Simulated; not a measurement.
Working through a rigid torsion scan of C2H5IOSi, SMILES C[SiH]1OC1I

With the DFT code, driven from Python.

Notebook, run cell by cell (the value of a cell's last expression is shown):

**Cell 1**
```python
import dft as az
from ase import Atoms

atoms = Atoms(['C', 'Si', 'O', 'C', 'I', 'H', 'H', 'H', 'H', 'H'], positions=[
    [-0.7707, -0.1124, 1.3963],
    [0.2048, 0.5617, 0.0198],
    [1.4488, -0.4058, -0.3921],
    [0.6093, -0.4974, -1.4418],
    [1.0473, 0.4067, -3.2433],
    [-1.7056, 0.5711, 1.5406],
    [-0.2396, -0.0863, 2.333],
    [-1.1315, -1.0693, 1.1854],
    [0.6646, 1.9957, 0.095],
    [-0.0443, -1.4152, -1.49],
])
```

**Cell 2**
```python
# relax first, so that the scan starts from a minimum
first = (
    az.Crystal.molecule_from_ase(atoms).calculation()
    .basis(gaussian='def2-SVP')  # the orbital basis, by name
    .functional('PBE0')
    .relax(force_tolerance=0.02, max_steps=80)
)
atoms.positions = first.run().report['positions_ang']
```

**Cell 3**
```python
start = atoms.get_dihedral(2, 1, 0, 5)
energies = {}
for turn in range(0, 121, 15):
    turned = atoms.copy()
    turned.set_dihedral(2, 1, 0, 5, start + turn, indices=[0, 5, 6, 7])
    model = az.Crystal.molecule_from_ase(turned).calculation()
    model = model.basis(gaussian='def2-SVP').functional('PBE0')
    energies[round((start + turn) % 360)] = model.run().report['free_energy_ev']
floor = min(energies.values())
print('dihedral O2-Si1-C0-H5 (deg)   E - E(min) (eV)')
for angle, e in sorted(energies.items()):
    print(f'{angle:8d} {(e - floor):14.3f}  ' + '#' * int(30 * (e - floor) / max(max(energies.values()) - floor, 1e-9)))
```
Output:
```text
dihedral O2-Si1-C0-H5 (deg)   E - E(min) (eV)
     197          0.000
     212          0.004  ##
     227          0.017  ############
     242          0.033  #######################
     257          0.041  ##############################
     272          0.037  ###########################
     287          0.024  #################
     302          0.009  ######
     317          0.001
```

The scan is rigid and the energies are electronic, in a modest basis. With rigid groups the curve can differ much from the relaxed path, the start wasn't checked as a minimum of this torsion, and equivalent turns needn't return to the same energy. def2 sets replace the cores of elements past krypton by effective core potentials. Run time: 2 min on 1 thread of Arm Neoverse V1 (shared host), peak memory 0.35 GiB.
